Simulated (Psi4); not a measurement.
# InSiH3ClO (SMILES [SiH3][O][In][Cl]) at UCAM-B3LYP/def2-SVP (core potential)

What is the vertical ionisation energy of InSiH3ClO at UCAM-B3LYP/def2-SVP (core potential)? 

The results are computed with Psi4 1.11.

1 further run of the same task is left out (set aside as unsound or not needed). Runs told in other sessions of the task aren't counted.

## 1. The molecule

InSiH3ClO: 7 atoms, total charge 0, spin state doublet. As SMILES, `[SiH3][O][In][Cl]`. Geometry: relaxed at PBE0-D4/def2-TZVP. This is one conformer, not always the lowest.

Bond lengths: Si1–O2 1.634 Å, O2–In3 1.993 Å, In3–Cl4 2.351 Å, Si1–H5 1.491 Å, Si1–H6 1.486 Å, Si1–H7 1.491 Å. Angles: Si1–O2–In3 137.3°, O2–In3–Cl4 115.6°, O2–Si1–H5 111.6°, O2–Si1–H6 108.5°, O2–Si1–H7 111.6°, H5–Si1–H6 108.8°, H5–Si1–H7 107.5°, H6–Si1–H7 108.8°.

## 2. Energy and gradient at UCAM-B3LYP/def2-SVP (core potential)

Input file clh3inosi.py:

```python
import psi4

psi4.set_memory('2200 MB')
psi4.set_num_threads(1)
psi4.core.set_output_file('clh3inosi.out', False)

mol = psi4.geometry("""
0 2
Si     0.016600     1.144600     0.460800
O      0.203700    -0.441600     0.114500
In    -0.437600    -1.723300    -1.270600
Cl     0.330700    -3.933200    -1.041200
H      0.496200     2.009500    -0.655300
H      0.803700     1.457800     1.681900
H     -1.413400     1.486100     0.709900
symmetry c1
""")

options = {'reference': 'uks', 'puream': True, 'e_convergence': 1e-09, 'd_convergence': 1e-08, 'scf_type': 'pk', 'dft_radial_points': 99, 'dft_spherical_points': 590, 'maxiter': 100}
psi4.set_options(options)

e_tot = psi4.gradient('cam-b3lyp/def2-SVP', molecule=mol)
print('gradient / Eh bohr^-1')
print(e_tot.np.round(6))
```

The run is started by

```bash
$ python clh3inosi.py
```

clh3inosi.out (excerpt; [...] marks lines left out):

```text
[...]
    !!!  WARNING: ECP capability is in beta. Please check occupations closely.  !!!
[...]
  Running in c1 symmetry.
[...]
  Nuclear repulsion =  283.742748487817153
[...]
  Multiplicity = 2
[...]
  Nalpha       = 32
  Nbeta        = 31
[...]
    Number of basis functions: 91
[...]
   @UKS iter   1: -1016.32416492796949   -1.26024e+00   8.57948e-03 ADIIS/DIIS
[...]
   @UKS iter  14: -1016.59934258096803   -1.36424e-11   5.66851e-09 DIIS
[...]
   @S^2 Observed:                7.552941574E-01
[...]
    Orbital Energies [Eh]
    ---------------------
    Alpha Occupied:
       1A   -101.556697     2A    -66.202737     3A    -19.200451
       4A     -9.510700     5A     -7.279792     6A     -7.272009
       7A     -7.271693     8A     -5.369459     9A     -4.784044
      10A     -3.733034    11A     -3.731048    12A     -3.730941
      13A     -3.192037    14A     -3.187312    15A     -3.183871
      16A     -1.034041    17A     -0.905587    18A     -0.872730
      19A     -0.871220    20A     -0.870633    21A     -0.864416
      22A     -0.841122    23A     -0.607286    24A     -0.514505
      25A     -0.450634    26A     -0.444397    27A     -0.439422
      28A     -0.379849    29A     -0.378311    30A     -0.374301
      31A     -0.361217    32A     -0.298738
[...]
  @UKS Final Energy: -1016.59934258096803
   => Energetics <=
    Nuclear Repulsion Energy =            283.7427484878171526
    One-Electron Energy =               -2042.8578955606240015
    Two-Electron Energy =                 799.2594597719738658
    DFT Exchange-Correlation Energy =     -56.7436552801349947
    Empirical Dispersion Energy =           0.0000000000000000
    VV10 Nonlocal Energy =                  0.0000000000000000
    Total Energy =                      -1016.5993425809680275
  UHF NO Occupations:
  HONO-2 :   30  A 1.9989014
  HONO-1 :   31  A 1.9986634
[...]
 Multipole Moments:
 ------------------------------------------------------------------------------------
     Multipole            Electronic (a.u.)      Nuclear  (a.u.)        Total (a.u.)
 ------------------------------------------------------------------------------------
 L = 1.  Multiply by 2.5417464519 to convert [e a0] to [Debye]
 Dipole X            :        -18.3913175           17.7941357           -0.5971818
 Dipole Y            :        -22.6257691           23.0309262            0.4051571
 Dipole Z            :        -34.3565215           33.6771639           -0.6793576
 Magnitude           :                                                    0.9911131
[...]
  -Total Gradient:
     Atom            X                  Y                   Z
    ------   -----------------  -----------------  -----------------
       1       -0.000047440661    -0.009590385610    -0.003712452003
       2       -0.002008083333     0.007907021924     0.000228162548
       3        0.003338307365    -0.000679121914     0.004405578849
       4       -0.001882887727     0.005347418145    -0.000587347637
       5       -0.000268605402    -0.001079412517     0.000565617074
       6       -0.000140173028    -0.001146867506    -0.000633487147
       7        0.000975077492    -0.000752793200    -0.000311100898
[...]
```

On the terminal:

```text
gradient / Eh bohr^-1
[[-4.700e-05 -9.590e-03 -3.712e-03]
 [-2.008e-03  7.907e-03  2.280e-04]
 [ 3.338e-03 -6.790e-04  4.406e-03]
 [-1.883e-03  5.347e-03 -5.870e-04]
 [-2.690e-04 -1.079e-03  5.660e-04]
 [-1.400e-04 -1.147e-03 -6.330e-04]
 [ 9.750e-04 -7.530e-04 -3.110e-04]]
```

Wall time 38 s (1 thread of AMD EPYC 7R43 (Zen 3), shared host); peak memory 1.1 GiB.

## 3. The singlet cation

Input file input.json:

```json
{
 "schema_name": "qcschema_input",
 "schema_version": 1,
 "molecule": {
  "schema_name": "qcschema_molecule",
  "schema_version": 2,
  "symbols": ["Si", "O", "In", "Cl", "H", "H", "H"],
  "geometry": [0.03136945, 2.16298052, 0.8707858, 0.38493721, -0.83450306, 0.21637364, -0.82694415, -3.25656503, -2.40108601, 0.62493243, -7.43267079, -1.96758284, 0.9376821, 3.79740465, -1.23833753, 1.51877289, 2.75484274, 3.17833037, -2.6709389, 2.80832199, 1.34151658],
  "molecular_charge": 1,
  "molecular_multiplicity": 1,
  "fix_symmetry": "c1",
  "fix_com": true,
  "fix_orientation": true
 },
 "driver": "gradient",
 "model": {
  "method": "cam-b3lyp",
  "basis": "def2-SVP"
 },
 "keywords": {
  "puream": true,
  "e_convergence": 1e-09,
  "d_convergence": 1e-08,
  "scf_type": "pk",
  "dft_radial_points": 99,
  "dft_spherical_points": 590
 }
}
```

The run is started by

```bash
$ psi4 --qcschema input.json -n 1 --memory 2200MB
```

stdout (excerpt; [...] marks lines left out):

```text
[...]
    !!!  WARNING: ECP capability is in beta. Please check occupations closely.  !!!
[...]
  Running in c1 symmetry.
[...]
  Nuclear repulsion =  283.742748805368592
[...]
  Multiplicity = 1
[...]
  Nalpha       = 31
  Nbeta        = 31
[...]
    Number of basis functions: 91
[...]
   @RKS iter   1: -1015.97346983286150   -9.14917e-01   8.12052e-03 DIIS/ADIIS
[...]
   @RKS iter  13: -1016.26363572182424   -2.50111e-11   8.77820e-09 DIIS
[...]
  @RKS Final Energy: -1016.26363572182424
   => Energetics <=
    Nuclear Repulsion Energy =            283.7427488053685920
    One-Electron Energy =               -2029.0829079084483055
    Two-Electron Energy =                 785.6165042886709671
    DFT Exchange-Correlation Energy =     -56.5399809074154618
    Empirical Dispersion Energy =           0.0000000000000000
    VV10 Nonlocal Energy =                  0.0000000000000000
    Total Energy =                      -1016.2636357218242438
[...]
 Multipole Moments:
 ------------------------------------------------------------------------------------
     Multipole            Electronic (a.u.)      Nuclear  (a.u.)        Total (a.u.)
 ------------------------------------------------------------------------------------
 L = 1.  Multiply by 2.5417464519 to convert [e a0] to [Debye]
 Dipole X            :          2.2648598           -3.4377898           -1.1729300
 Dipole Y            :        159.3389607         -161.7769969           -2.4380362
 Dipole Z            :         64.0972876          -66.6682147           -2.5709272
 Magnitude           :                                                    3.7322181
[...]
  -Total Gradient:
     Atom            X                  Y                   Z
    ------   -----------------  -----------------  -----------------
       1        0.007957679790    -0.058958338520    -0.011421001658
       2        0.009568482343     0.046059652115     0.030987172880
       3       -0.026930759003     0.013778415128    -0.032348448603
       4        0.012401407330    -0.017189835484     0.010759481532
       5       -0.000390446888     0.004892873331     0.000736097271
       6       -0.001739270030     0.006683843822     0.000129412664
       7       -0.000901220263     0.004740250431     0.001112176917
[...]
```

The result, in JSON:

```text
{
 "driver": "gradient",
 "model": {
  "method": "cam-b3lyp",
  "basis": "def2-SVP"
 },
 "success": true,
 "return_result": [0.007957679790433724, -0.058958338519654103, -0.011421001657774543, 0.00956848234307038, 0.04605965211515928, 0.030987172879618198, -0.02693075900315979, 0.013778415127706292, -0.0323484486025125, 0.012401407330222498, -0.017189835483943094, 0.01075948153181007, -0.0003904468877347425, 0.0048928733314561185, 0.0007360972712339708, -0.0017392700302637232, 0.006683843822453399, 0.0001294126643083815, -0.0009012202632843053, 0.004740250430705452, 0.0011121769166086634],
 "properties": {
  "calcinfo_nbasis": 91,
  "calcinfo_nmo": 91,
  "calcinfo_nalpha": 31,
  "calcinfo_nbeta": 31,
  "calcinfo_natom": 7,
  "nuclear_repulsion_energy": 283.7427488053686,
  "return_energy": -1016.2636357218242,
  "return_gradient": [0.007957679790433724, -0.058958338519654103, -0.011421001657774543, 0.00956848234307038, 0.04605965211515928, 0.030987172879618198, -0.02693075900315979, 0.013778415127706292, -0.0323484486025125, 0.012401407330222498, -0.017189835483943094, 0.01075948153181007, -0.0003904468877347425, 0.0048928733314561185, 0.0007360972712339708, -0.0017392700302637232, 0.006683843822453399, 0.0001294126643083815, -0.0009012202632843053, 0.004740250430705452, 0.0011121769166086634],
  "scf_one_electron_energy": -2029.0829079084483,
  "scf_two_electron_energy": 785.616504288671,
  "scf_xc_energy": -56.53998090741546,
  "scf_dipole_moment": [-1.172930019703342, -2.438036227354729, -2.5709271734310875],
  "scf_total_energy": -1016.2636357218242,
  "scf_total_gradient": [0.007957679790433724, -0.058958338519654103, -0.011421001657774543, 0.00956848234307038, 0.04605965211515928, 0.030987172879618198, -0.02693075900315979, 0.013778415127706292, -0.0323484486025125, 0.012401407330222498, -0.017189835483943094, 0.01075948153181007, -0.0003904468877347425, 0.0048928733314561185, 0.0007360972712339708, -0.0017392700302637232, 0.006683843822453399, 0.0001294126643083815, -0.0009012202632843053, 0.004740250430705452, 0.0011121769166086634],
  "scf_iterations": 13
 }
}
```

It took 26 s on 1 thread of AMD EPYC 7R43 (Zen 3), shared host; peak memory 1.1 GiB.

## 4. What came out

Level: UCAM-B3LYP/def2-SVP (core potential).

| quantity | value |
| --- | --- |
| doublet InSiH3ClO: total energy | -1016.59934 Eh |
| doublet InSiH3ClO: dipole moment | 2.52 D |
| doublet InSiH3ClO: HOMO energy (highest over α and β) | -8.13 eV |
| doublet InSiH3ClO: LUMO energy (lowest over α and β) | -3.34 eV |
| doublet InSiH3ClO: ⟨S²⟩ | 0.755 |
| doublet InSiH3ClO: largest force on an atom | 0.529 eV/Å |
| singlet cation: total energy | -1016.26364 Eh |
| singlet cation: HOMO energy | -14.50 eV |
| singlet cation: LUMO energy | -10.11 eV |
| singlet cation: HOMO–LUMO gap | 4.39 eV |
| singlet cation: largest force on an atom | 3.115 eV/Å |
| vertical ionisation energy (to the singlet cation) | 9.135 eV |

Removing an electron at fixed nuclei costs 9.14 eV (881 kJ/mol). The largest force (doublet InSiH3ClO) is 0.53 eV/Å: the shape isn't a stationary point for this species at this level.
